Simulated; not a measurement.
# Pb2O: a trial structure relaxed

Aim: relax a trial structure of Pb2O and see where it ends.

Program: an electronic-structure code. Level of theory: DFT PBE, scalar-relativistic, plane waves, PAW. These are calculated values, not measurements.

### 1 Starting point

The structure is hexagonal, space group P6/mmm (No. 191). Conventional cell: a = 4.359 Å, b = 4.359 Å, c = 4.270 Å, α = 90.00°, β = 90.00°, γ = 120.00°. Pb (site symmetry -6m2) is surrounded by 3 Pb at 2.52 Å and 6 O at 3.30 Å. Around O (site symmetry 6/mmm) lie 12 Pb at 3.30 Å.

As a file:

```cif
data_structure
_symmetry_space_group_name_H-M 'P 1'
_symmetry_Int_Tables_number 1
_cell_length_a 4.3585
_cell_length_b 4.3585
_cell_length_c 4.2698
_cell_angle_alpha 90.000
_cell_angle_beta 90.000
_cell_angle_gamma 120.000
_cell_volume 70.24
loop_
_atom_site_label
_atom_site_type_symbol
_atom_site_fract_x
_atom_site_fract_y
_atom_site_fract_z
_atom_site_occupancy
Pb1 Pb 0.33333 0.66667 0.50000 1
Pb2 Pb 0.66667 0.33333 0.50000 1
O1 O 0.00000 0.00000 0.00000 1
```

Recipe of the guess: species swapped into a database cell of GdGa2 (P6/mmm, No. 191), with O on the Gd sites and Pb on the Ga sites. Lengths come from tabulated atomic sizes and are only a guess.

### 2 A first look at the guess

Contents of input.yaml:

```yaml
crystal:
  lattice:
    - [4.35852305, 0.0, 0.0]
    - [-2.17926152, 3.77459168, 0.0]
    - [0.0, 0.0, 4.26976125]
  atoms:
    - { symbol: Pb, position: [0.33333333, 0.66666667, 0.5] }
    - { symbol: Pb, position: [0.66666667, 0.33333333, 0.5] }
    - { symbol: O, position: [0.0, 0.0, 0.0] }
basis:
  ecutwfc: 420
kpoints:
  mp_grid: { grid: [6, 6, 4] }
hamiltonian:
  xc: pbe
scf:
  occupations: { method: gaussian, width: 0.1 }
  lower_state_search: "off"
output:
  forces: true
  stress: true
  eigenvalues: true
```

Started as:

```console
dft run input.yaml --threads 1 --pin off --max-ram 2048MiB --backend cpu --events-out ev --progress --plain --runs-dir out
```

Output, shortened:

```text
Warning: RAYON_NUM_THREADS=1 ignored (pool sized by the plan → 1); use --threads N
[...]
Pseudopotentials: kind: paw
Pseudopotential: Pb, paw, valence charge 14, recommended cutoff 420 eV (normal), Pb.paw
Pseudopotential: O, paw, valence charge 6, recommended cutoff 420 eV (normal), O.paw
Functional definition: PBE
[...]
Crystal: 3 atoms, lattice volume = 70.245 Å³
Basis set: ecut = 420 eV, 1377 PW (Γ), exchange–correlation on 60×60×60 points (8 copies of the dense FFT grid, shifted against one another)
Bands: 21, of which v1, the nominal top of the filled ones, is band 17 counted from 1 (16 counted from 0)
Symmetry: 24 space group operations
Space group: P6/mmm (ITA 191), of the structure as read, at distance tolerance 4.1e-5 Å
k-points: 21 of 144
[...]
SCF iter   1: F=—  HF=-24373.832687 eV  |F-HF|=—  |Δ(HF+E_count)|=         —  Δρ=2.84e-3  dr2=3.36e-3  ethr=1.77e-3  ⟨swp⟩=7.9  Hψ=2465  notcnv=0
[...]
SCF iter   7: F=-24373.833972 eV  HF=-24373.833972 eV  |F-HF|=5.86e-10  |Δ(HF+E_count)|=   1.29e-7  Δρ=5.39e-6  dr2=3.91e-8  ethr=2.94e-10  ⟨swp⟩=8.2  Hψ=2421  notcnv=0
[...]
SCF converged after 7 iterations
Free energy (F): -24373.833972 eV
[...]
E sigma→0 (E₀):  -24373.827677 eV
Entropy (-TS):   -0.012589 eV (-4.196 meV/atom)
Fermi energy:    9.207766 eV
[...]
--- Forces (eV/Å), atoms counted from 1 ---
  atom   1  Pb    -0.00000000     0.00000000     0.00000000
  atom   2  Pb     0.00000000    -0.00000000     0.00000000
  atom   3  O     -0.00000000    -0.00000000     0.00000000
[...]
--- Stress (GPa, compression-positive) ---
       35.746390       0.000000       0.000000
        0.000000      35.746390       0.000000
        0.000000       0.000000      -8.850712
  P = ⅓ Tr σ = 20.8807 GPa (208.807 kbar)
--- Band table (eV; the first three rows and the last of 21) ---
  k-point 0: bands = ["-9.2084", "-8.9175", "-8.9175", "-8.6704", "-8.6704", "-8.1575", "-8.1575", "-7.8059", "-7.8059", "-7.7036", "-6.5484", "-2.8187", "6.8465", "7.4699", "8.0181", "8.0181", "9.0815", "9.0815", "10.5360", "14.4268", "14.9733"]
[...]
```

Run time: 2.4 s. Hardware: 1 thread of Arm Neoverse V1, shared host; peak memory 0.32 GiB.

From the probe: pressure 20.9 GPa, largest force 0.00 eV/Å, gap on this mesh none (metal). A guess like this is first relaxed loosely on the coarse mesh.

### 3 Coarse relaxation

Changes to input.yaml since step 2:

```diff
@@ -22 +22,6 @@
   eigenvalues: true
+relax:
+  adjacent_minimum: "off"
+  f_tol: 0.04
+  max_steps: 70
+  cell: { stress_tol: 0.4 }
```

Started as:

```console
dft run input.yaml --threads 1 --pin off --max-ram 2048MiB --backend cpu --events-out ev --progress --plain --runs-dir out
```

Output:

```text
Warning: RAYON_NUM_THREADS=1 ignored (pool sized by the plan → 1); use --threads N
Engine: dft, aarch64-unknown-linux-gnu
[... 4 set-up lines as earlier in the session ...]
  parameter kappa = 0.804
  parameter beta = 0.06672455060314922
  exchange = pbe_x(kappa = kappa, mu = beta*pi^2/3)
  correlation = pbe_c(beta = beta)
Crystal: 3 atoms, lattice volume = 70.245 Å³
Basis set: ecut = 420 eV, 1377 PW (Γ), exchange–correlation on 60×60×60 points (8 copies of the dense FFT grid, shifted against one another)
Bands: 21, of which v1, the nominal top of the filled ones, is band 17 counted from 1 (16 counted from 0)
[... 2 set-up lines as earlier in the session ...]
k-points: 21 of 144
Non-local potential: Pb, projectors of the file, l = 0: 2, l = 1: 2, l = 2: 2, l = 3: 2
Non-local potential: O, projectors of the file, l = 0: 2, l = 1: 2, l = 2: 1
PAW form: soft (Blöchl's): semilocal exchange-correlation on the pseudo side does not see the compensation charge
PAW one-centre angular grid: Pb, 590 points (default); XC on 64 Gauss nodes
PAW one-centre angular grid: O, 110 points (default); XC on 64 Gauss nodes
Initial density: superposition of atomic densities (neutral atoms: chi_scale 0, normalization atom), corrected by the library's trained network
Initial wavefunctions: pseudopotential atomic-orbital guess
Functional: x = pbe(κ = 0.804, μ = 0.2195149727645171), c = pbe(β = 0.06672455060314922)
SCF iter   1: F=—  HF=-24373.832684 eV  |F-HF|=—  |Δ(HF+E_count)|=         —  Δρ=2.84e-3  dr2=3.36e-3  ethr=1.77e-3  ⟨swp⟩=7.7  Hψ=2448  notcnv=0
preconditioner: auto → Kerker (q_TF=auto, 2.418 Å⁻¹)  [metal: Δε(μ)=0.061 eV  Ē_g=16.231 eV  σ=0.100 eV  W_gap=0.32  n_scr=20 (ndim 8)  ℏωp=25.8 eV  f_vac=0.000  D(μ)=2.45/eV (n_scr^D=20)]
SCF iter   2: F=—  HF=-24373.833874 eV  |F-HF|=—  |Δ(HF+E_count)|=   1.19e-3  Δρ=1.56e-3  dr2=1.36e-3  ethr=9.89e-6  ⟨swp⟩=2.5  Hψ=919  notcnv=0
SCF iter   3: F=—  HF=-24373.833989 eV  |F-HF|=—  |Δ(HF+E_count)|=   1.15e-4  Δρ=2.81e-4  dr2=1.29e-4  ethr=4.00e-6  ⟨swp⟩=2.8  Hψ=833  notcnv=0
SCF iter   4: F=—  HF=-24373.833983 eV  |F-HF|=—  |Δ(HF+E_count)|=   5.38e-6  Δρ=1.27e-4  dr2=2.47e-5  ethr=3.79e-7  ⟨swp⟩=2.9  Hψ=827  notcnv=0
SCF iter   5: F=—  HF=-24373.833971 eV  |F-HF|=—  |Δ(HF+E_count)|=   1.24e-5  Δρ=4.79e-5  dr2=4.28e-6  ethr=7.26e-8  ⟨swp⟩=2.2  Hψ=511  notcnv=0
SCF iter   6: F=—  HF=-24373.833972 eV  |F-HF|=—  |Δ(HF+E_count)|=   6.63e-7  Δρ=1.79e-5  dr2=3.99e-7  ethr=1.26e-8  ⟨swp⟩=2.0  Hψ=576  notcnv=0
SCF iter   7: F=-24373.833972 eV  HF=-24373.833972 eV  |F-HF|=4.80e-10  |Δ(HF+E_count)|=   1.29e-7  Δρ=5.38e-6  dr2=3.90e-8  ethr=2.94e-10  ⟨swp⟩=8.0  Hψ=2400  notcnv=0
SCF 1 converged in 7 iterations: F = -24373.833972 eV  dr2 = 3.90e-8
relax step   1: F+E_penalty+E_count = -24373.83397172 eV  Δ(F+E_penalty+E_count) = +0.000e0 eV  max|allowed force component| = 3.701e-17 eV/Å  Δτ_max = 0.0000 Å  P = +20.881 GPa  Ω = 70.245 Å³  (7 SCF iters, dr2 threshold 1.00e-7 eV, accepted)
Crystal: 3 atoms, lattice volume = 76.124 Å³
Basis set: ecut = 420 eV, 1473 PW (Γ), exchange–correlation on 60×60×60 points (8 copies of the dense FFT grid, shifted against one another)
Initial density: handed on by an earlier stage of this run
Initial wavefunctions: those handed on with the density
iter 1 solved again at ethr=2.99e-5 eV; its pass at ethr=3.10e-3 eV (dr2=1.01e-2 eV) is discarded
SCF iter   1: F=—  HF=-24375.010613 eV  |F-HF|=—  |Δ(HF+E_count)|=         —  Δρ=4.10e-3  dr2=1.03e-2  ethr=2.99e-5  ⟨swp⟩=1.7  Hψ=3302  notcnv=0
preconditioner: auto → Kerker (q_TF=auto, 2.385 Å⁻¹)  [metal: Δε(μ)=0.035 eV  Ē_g=15.658 eV  σ=0.100 eV  W_gap=0.19  n_scr=20 (ndim 8)  ℏωp=24.8 eV  f_vac=0.004  D(μ)=2.57/eV (n_scr^D=20)]
SCF iter   2: F=—  HF=-24375.011865 eV  |F-HF|=—  |Δ(HF+E_count)|=   1.25e-3  Δρ=2.58e-3  dr2=4.31e-3  ethr=2.99e-5  ⟨swp⟩=1.2  Hψ=461  notcnv=0
SCF iter   3: F=—  HF=-24375.012956 eV  |F-HF|=—  |Δ(HF+E_count)|=   1.09e-3  Δρ=4.45e-4  dr2=2.56e-4  ethr=1.27e-5  ⟨swp⟩=3.0  Hψ=840  notcnv=0
SCF iter   4: F=—  HF=-24375.013000 eV  |F-HF|=—  |Δ(HF+E_count)|=   4.46e-5  Δρ=1.57e-4  dr2=3.22e-5  ethr=7.53e-7  ⟨swp⟩=2.2  Hψ=596  notcnv=0
SCF iter   5: F=—  HF=-24375.013012 eV  |F-HF|=—  |Δ(HF+E_count)|=   1.20e-5  Δρ=3.98e-5  dr2=2.07e-6  ethr=9.48e-8  ⟨swp⟩=2.1  Hψ=608  notcnv=0
SCF iter   6: F=-24375.013014 eV  HF=-24375.013014 eV  |F-HF|=1.29e-7  |Δ(HF+E_count)|=   1.30e-6  Δρ=1.63e-5  dr2=2.64e-7  ethr=8.82e-10  ⟨swp⟩=8.9  Hψ=2334  notcnv=0
SCF 2 converged in 6 iterations: F = -24375.013014 eV  dr2 = 2.64e-7
relax step   2: F+E_penalty+E_count = -24375.01301372 eV  Δ(F+E_penalty+E_count) = -1.179e0 eV  max|allowed force component| = 2.097e-16 eV/Å  Δτ_max = 0.0000 Å  P = +8.895 GPa  Ω = 76.124 Å³  energy of the carried Pulay correction = -6.691e-3 eV  (6 SCF iters, dr2 threshold 3.00e-7 eV, accepted)
Crystal: 3 atoms, lattice volume = 77.534 Å³
Basis set: ecut = 420 eV, 1507 PW (Γ), exchange–correlation on 60×60×60 points (8 copies of the dense FFT grid, shifted against one another)
iter 1 solved again at ethr=5.12e-5 eV; its pass at ethr=3.10e-3 eV (dr2=1.74e-2 eV) is discarded
SCF iter   1: F=—  HF=-24375.579052 eV  |F-HF|=—  |Δ(HF+E_count)|=         —  Δρ=4.75e-3  dr2=1.82e-2  ethr=5.12e-5  ⟨swp⟩=1.4  Hψ=3133  notcnv=0
preconditioner: auto → Kerker (q_TF=auto, 2.378 Å⁻¹)  [metal: Δε(μ)=0.039 eV  Ē_g=15.349 eV  σ=0.100 eV  W_gap=0.21  n_scr=20 (ndim 8)  ℏωp=24.6 eV  f_vac=0.003  D(μ)=3.87/eV (n_scr^D=26)]
SCF iter   2: F=—  HF=-24375.578275 eV  |F-HF|=—  |Δ(HF+E_count)|=   7.78e-4  Δρ=2.52e-3  dr2=4.91e-3  ethr=5.12e-5  ⟨swp⟩=1.2  Hψ=446  notcnv=0
SCF iter   3: F=—  HF=-24375.578660 eV  |F-HF|=—  |Δ(HF+E_count)|=   3.85e-4  Δρ=4.90e-4  dr2=1.92e-4  ethr=1.44e-5  ⟨swp⟩=2.7  Hψ=769  notcnv=0
SCF iter   4: F=—  HF=-24375.578754 eV  |F-HF|=—  |Δ(HF+E_count)|=   9.45e-5  Δρ=1.15e-4  dr2=1.27e-5  ethr=5.65e-7  ⟨swp⟩=2.2  Hψ=609  notcnv=0
SCF iter   5: F=—  HF=-24375.578772 eV  |F-HF|=—  |Δ(HF+E_count)|=   1.74e-5  Δρ=3.63e-5  dr2=1.71e-6  ethr=3.73e-8  ⟨swp⟩=2.0  Hψ=577  notcnv=0
SCF iter   6: F=-24375.578773 eV  HF=-24375.578773 eV  |F-HF|=3.01e-8  |Δ(HF+E_count)|=   1.53e-6  Δρ=1.38e-5  dr2=2.24e-7  ethr=8.82e-10  ⟨swp⟩=7.4  Hψ=2153  notcnv=0
SCF 3 converged in 6 iterations: F = -24375.578773 eV  dr2 = 2.24e-7
relax step   3: F+E_penalty+E_count = -24375.57877312 eV  Δ(F+E_penalty+E_count) = -5.658e-1 eV  max|allowed force component| = 1.665e-16 eV/Å  Δτ_max = 0.0000 Å  P = +3.662 GPa  Ω = 77.534 Å³  energy of the carried Pulay correction = -8.131e-3 eV  (6 SCF iters, dr2 threshold 3.00e-7 eV, accepted)
[... from here on, the SCF cycles and remarks between the steps are left out ...]
relax step   4: F+E_penalty+E_count = -24375.83019289 eV  Δ(F+E_penalty+E_count) = -2.514e-1 eV  max|allowed force component| = 1.203e-16 eV/Å  Δτ_max = 0.0000 Å  P = +0.934 GPa  Ω = 76.976 Å³  energy of the carried Pulay correction = -7.436e-3 eV  (6 SCF iters, dr2 threshold 3.00e-7 eV, accepted)
relax step   5: F+E_penalty+E_count = -24375.95202452 eV  Δ(F+E_penalty+E_count) = -1.218e-1 eV  max|allowed force component| = 2.776e-17 eV/Å  Δτ_max = 0.0000 Å  P = +0.151 GPa  Ω = 74.739 Å³  energy of the carried Pulay correction = -4.882e-3 eV  (6 SCF iters, dr2 threshold 3.00e-7 eV, accepted)
relax step   6: F+E_penalty+E_count = -24376.00343419 eV  Δ(F+E_penalty+E_count) = -5.141e-2 eV  max|allowed force component| = 1.388e-17 eV/Å  Δτ_max = 0.0000 Å  P = +0.050 GPa  Ω = 72.105 Å³  energy of the carried Pulay correction = -1.801e-3 eV  (6 SCF iters, dr2 threshold 3.00e-7 eV, accepted)
relax step   7: F+E_penalty+E_count = -24376.06908646 eV  Δ(F+E_penalty+E_count) = -6.565e-2 eV  max|allowed force component| = 4.472e-17 eV/Å  Δτ_max = 0.0000 Å  P = +1.101 GPa  Ω = 72.105 Å³  stress off target by 1.83e0 GPa  SCF on the basis re-selected at this cell (its energy is not comparable with the rows above)  (6 SCF iters)
relax step   8: F+E_penalty+E_count = -24376.07915960 eV  Δ(F+E_penalty+E_count) = -1.007e-2 eV  max|allowed force component| = 1.388e-17 eV/Å  Δτ_max = 0.0000 Å  P = +0.979 GPa  Ω = 71.460 Å³  energy of the carried Pulay correction = +7.941e-4 eV  (6 SCF iters, dr2 threshold 3.00e-7 eV, accepted)
relax step   9: F+E_penalty+E_count = -24376.09463246 eV  Δ(F+E_penalty+E_count) = -1.547e-2 eV  max|allowed force component| = 1.850e-17 eV/Å  Δτ_max = 0.0000 Å  P = +0.297 GPa  Ω = 71.428 Å³  energy of the carried Pulay correction = +9.167e-4 eV  (6 SCF iters, dr2 threshold 3.00e-7 eV, accepted)
relax step  10: F+E_penalty+E_count = -24376.12770683 eV  Δ(F+E_penalty+E_count) = -3.307e-2 eV  max|allowed force component| = 1.079e-16 eV/Å  Δτ_max = 0.0000 Å  P = +1.421 GPa  Ω = 69.366 Å³  energy of the carried Pulay correction = +3.096e-3 eV  (7 SCF iters, dr2 threshold 3.00e-7 eV, accepted)
relax step  11: F+E_penalty+E_count = -24376.04920479 eV  Δ(F+E_penalty+E_count) = +7.850e-2 eV  max|allowed force component| = 6.168e-17 eV/Å  Δτ_max = 0.0000 Å  P = +4.241 GPa  Ω = 67.832 Å³  energy of the carried Pulay correction = +4.502e-3 eV  (6 SCF iters, dr2 threshold 3.00e-7 eV, rejected (line search))
relax step  12: F+E_penalty+E_count = -24376.14750041 eV  Δ(F+E_penalty+E_count) = -1.979e-2 eV  max|allowed force component| = 4.626e-17 eV/Å  Δτ_max = 0.0000 Å  P = -0.331 GPa  Ω = 71.726 Å³  energy of the carried Pulay correction = +8.438e-4 eV  (10 SCF iters, accepted)
relax step  13: F+E_penalty+E_count = -24376.15134862 eV  Δ(F+E_penalty+E_count) = -3.848e-3 eV  max|allowed force component| = 7.401e-17 eV/Å  Δτ_max = 0.0000 Å  P = +0.238 GPa  Ω = 71.177 Å³  energy of the carried Pulay correction = +1.487e-3 eV  (7 SCF iters, dr2 threshold 3.00e-7 eV, accepted)
relax step  14: F+E_penalty+E_count = -24376.15178015 eV  Δ(F+E_penalty+E_count) = -4.315e-4 eV  max|allowed force component| = 5.243e-17 eV/Å  Δτ_max = 0.0000 Å  P = -0.027 GPa  Ω = 71.437 Å³  energy of the carried Pulay correction = +1.195e-3 eV  (6 SCF iters, dr2 threshold 3.00e-7 eV, accepted)
relax step  15: F+E_penalty+E_count = -24376.16428075 eV  Δ(F+E_penalty+E_count) = -1.250e-2 eV  max|allowed force component| = 3.701e-17 eV/Å  Δτ_max = 0.0000 Å  P = +0.206 GPa  Ω = 71.437 Å³  stress off target by 4.05e-1 GPa  SCF on the basis re-selected at this cell (its energy is not comparable with the rows above)  (6 SCF iters)
relax step  16: F+E_penalty+E_count = -24376.16473544 eV  Δ(F+E_penalty+E_count) = -4.547e-4 eV  max|allowed force component| = 9.252e-17 eV/Å  Δτ_max = 0.0000 Å  P = -0.001 GPa  Ω = 71.851 Å³  energy of the carried Pulay correction = -5.218e-4 eV  (6 SCF iters, dr2 threshold 3.00e-7 eV, accepted)
iter 1 solved again at ethr=2.25e-7 eV; its pass at ethr=3.10e-3 eV (dr2=7.64e-5 eV) is discarded
SCF iter   1: F=—  HF=-24376.165232 eV  |F-HF|=—  |Δ(HF+E_count)|=         —  Δρ=5.21e-5  dr2=2.75e-7  ethr=2.25e-7  ⟨swp⟩=3.3  Hψ=3536  notcnv=0
preconditioner: auto → Kerker (q_TF=auto, 2.408 Å⁻¹)  [metal: Δε(μ)=0.067 eV  Ē_g=15.320 eV  σ=0.100 eV  W_gap=0.35  n_scr=14 (ndim 8)  ℏωp=25.5 eV  f_vac=0.000  D(μ)=3.39/eV (n_scr^D=32)]
SCF iter   2: F=—  HF=-24376.165235 eV  |F-HF|=—  |Δ(HF+E_count)|=   3.30e-6  Δρ=2.44e-5  dr2=4.59e-8  ethr=8.08e-10  ⟨swp⟩=2.2  Hψ=683  notcnv=0
SCF iter   3: F=—  HF=-24376.165238 eV  |F-HF|=—  |Δ(HF+E_count)|=   2.38e-6  Δρ=1.00e-5  dr2=1.25e-8  ethr=1.35e-10  ⟨swp⟩=2.0  Hψ=590  notcnv=0
iter 4 did not close the SCF: its close was put off for the readings that it lacked (scf_convergence_deferred on its scf_iter line)
SCF iter   4: F=-24376.165238 eV  HF=-24376.165238 eV  |F-HF|=5.68e-10  |Δ(HF+E_count)|=   4.52e-7  Δρ=8.02e-7  dr2=1.15e-9  ethr=3.68e-11  ⟨swp⟩=2.0  Hψ=595  notcnv=0
iter 5 did not close the SCF: its close was put off for the readings that it lacked (scf_convergence_deferred on its scf_iter line)
SCF iter   5: F=-24376.165238 eV  HF=-24376.165238 eV  |F-HF|=1.46e-11  |Δ(HF+E_count)|=  3.64e-11  Δρ=2.90e-7  dr2=8.93e-11  ethr=3.38e-12  ⟨swp⟩=1.1  Hψ=444  notcnv=0
SCF iter   6: F=-24376.165238 eV  HF=-24376.165238 eV  |F-HF|=7.28e-12  |Δ(HF+E_count)|=  2.18e-11  Δρ=1.78e-7  dr2=1.62e-11  ethr=1.00e-12  ⟨swp⟩=3.5  Hψ=1657  notcnv=0
SCF 17 converged in 6 iterations: F = -24376.165238 eV  dr2 = 1.62e-11
relax step  17: F+E_penalty+E_count = -24376.16523811 eV  Δ(F+E_penalty+E_count) = -5.027e-4 eV  max|allowed force component| = 1.079e-16 eV/Å  Δτ_max = 0.0000 Å  P = +0.011 GPa  Ω = 71.851 Å³  stress off target by 2.52e-2 GPa  SCF on the basis re-selected at this cell (its energy is not comparable with the rows above)  (6 SCF iters)
basis re-selected at this cell: Δ(F+E_penalty+E_count) = -5.027e-4 eV, ΔP = +0.012 GPa vs the last step (what re-selecting the basis moved, of the pressure what is left beyond the Pulay correction that the steps carried, after the strain that the cell walked since its last selection, with what the two solves' SCF thresholds leave and, on support functions, any second-order correction that the steps lacked; it is no measure of the basis error at this ecutwfc). This SCF's stress stands 2.52e-2 GPa from its target on what of the cell is left free (relax.cell.stress_tol is 4.00e-1 GPa) and its largest allowed force component is 1.08e-16 eV/Å (relax.f_tol is 4.00e-2 eV/Å): within both
SCF converged after 6 iterations
Free energy (F): -24376.165238 eV
Harris-Foulkes:  -24376.165238 eV  (|F-HF|=7.28e-12)
Internal energy: -24376.148280 eV  (E = F + TS)
E sigma→0 (E₀):  -24376.156759 eV
Entropy (-TS):   -0.016958 eV (-5.653 meV/atom)
Fermi energy:    8.953651 eV
--- Per-component energies (eV) ---
  E_band       = -114.968315
  E_kinetic    = 746.285450
  E_local      = -2424.498806  (includes V_loc(G=0)·N_el)
  E_nonlocal   = 748.247673
  E_hartree    = 938.083329
  E_xc         = -512.633965
  E_vxc        = -355.522223  (∫ρ·V_xc dr)
  E_paw        = -20969.092944  (= ΣΔE_a)
  E_vpaw       = -705.649406  (= ΣTr[D̂ρ^β])
  E_aug_tail   = 0.002339  (compensation charges beyond the density's cutoff)
  E_ewald      = -2902.541356
  E_smearing   = -0.016958  (= −TS)
  E_closure    = 0.000000  (closes the sum)
  Σ components = -24376.165238   (vs F -24376.165238, Δ=0.00e0)
--- Forces (eV/Å), atoms counted from 1 ---
  atom   1  Pb    -0.00000000     0.00000000     0.00000000
  atom   2  Pb     0.00000000    -0.00000000     0.00000000
  atom   3  O     -0.00000000     0.00000000     0.00000000
  max |Σ_I F_I| component: 9.25e-18 eV/Å
--- Stress (GPa, compression-positive) ---
        0.025207      -0.000000       0.000000
       -0.000000       0.025207       0.000000
        0.000000       0.000000      -0.017407
  P = ⅓ Tr σ = 0.0110 GPa (0.110 kbar)
--- Band table (eV; the first three rows and the last of 21) ---
  k-point 0: bands = ["-8.8729", "-8.6528", "-8.3426", "-8.3426", "-8.1017", "-8.1017", "-8.0483", "-8.0483", "-7.8928", "-7.8928", "-6.7895", "-2.4624", "1.9065", "6.8968", "6.8968", "7.1043", "7.1043", "9.0096", "12.8404", "12.8404", "16.5491"]
  k-point 1: bands = ["-8.4319", "-8.3266", "-8.3266", "-8.2539", "-8.2539", "-8.1217", "-8.0911", "-8.0911", "-8.0533", "-8.0533", "-6.5873", "-1.4292", "2.9313", "7.5577", "7.5577", "7.9323", "8.0666", "8.0666", "10.2867", "13.3605", "13.3605"]
  k-point 2: bands = ["-8.4681", "-8.4681", "-8.2908", "-8.2908", "-8.2350", "-8.2350", "-8.0529", "-8.0529", "-8.0089", "-7.5707", "-6.3841", "0.8182", "5.0835", "5.5323", "7.4025", "8.0596", "8.0596", "8.5439", "9.8302", "9.8302", "13.9932"]
  k-point 20: bands = ["-8.5137", "-8.4772", "-8.3560", "-8.3560", "-8.2606", "-8.2606", "-8.2030", "-7.8425", "-7.6912", "-7.6912", "-6.3515", "2.4720", "2.4720", "6.0244", "6.0244", "6.4182", "8.7003", "8.7003", "9.6769", "13.3807", "13.3807"]
--- Relaxed structure (14 steps of the walk, 13 accepted, 3 SCFs on fresh bases) ---
  F+E_penalty+E_count = -24376.16523811 eV   max|allowed force component| = 1.079e-16 eV/Å   (the final SCF, on the basis selected at the relaxed cell)
  cell:  # Å, volume = 71.8511 Å³
    - [5.294797019949659, -3.506867135825027e-9, 0.0]
    - [-2.6473985069377934, 4.58542872891198, 0.0]
    - [0.0, 0.0, 2.959401342495352]
  atoms:
    - { symbol: Pb, position: [0.33333333333333337, 0.6666666666666666, 0.5] }
    - { symbol: Pb, position: [0.6666666666666667, 0.3333333333333333, 0.5] }
    - { symbol: O, position: [-1.6041463216532067e-34, -1.8673194907949912e-34, 0.0] }
```

It took 41 s on 1 thread of Arm Neoverse V1, shared host; peak memory 0.34 GiB.

The steps of the relaxation:

```csv
step,energy from step 1 (eV/cell),largest force component (eV/Å),pressure (GPa),volume (Å³)
1,0.0000,0.0000,20.88,70.24
2,-1.1790,0.0000,8.90,76.12
3,-1.7448,0.0000,3.66,77.53
4,-1.9962,0.0000,0.93,76.98
5,-2.1181,0.0000,0.15,74.74
6,-2.1695,0.0000,0.05,72.11
7,-2.2351,0.0000,1.10,72.11
8,-2.2452,0.0000,0.98,71.46
9,-2.2607,0.0000,0.30,71.43
10,-2.2937,0.0000,1.42,69.37
11,-2.2152,0.0000,4.24,67.83
12,-2.3135,0.0000,-0.33,71.73
13,-2.3174,0.0000,0.24,71.18
14,-2.3178,0.0000,-0.03,71.44
15,-2.3303,0.0000,0.21,71.44
16,-2.3308,0.0000,0.00,71.85
17,-2.3313,0.0000,0.01,71.85
```

Step 1 is the start. Steps 7, 15, 17 each repeat the geometry before them on a plane-wave basis chosen anew, so the energy can jump there without any move. Step 11 was tried and not accepted.

|  | before | after | change |
| --- | --- | --- | --- |
| a (Å) | 4.359 | 5.295 | +21.5 % |
| b (Å) | 4.359 | 5.295 | +21.5 % |
| c (Å) | 4.270 | 2.959 | -30.7 % |
| volume (Å³/atom) | 23.41 | 23.95 | +2.3 % |
| shortest distance (Å) | 2.516 | 2.959 | +17.6 % |
| space group (0.01 Å) | P6/mmm | P6/mmm | same |

Forces and stress were held to the start's 24 operations: a distortion of lower symmetry was not tested.

(Continued in part 2 of 2.)
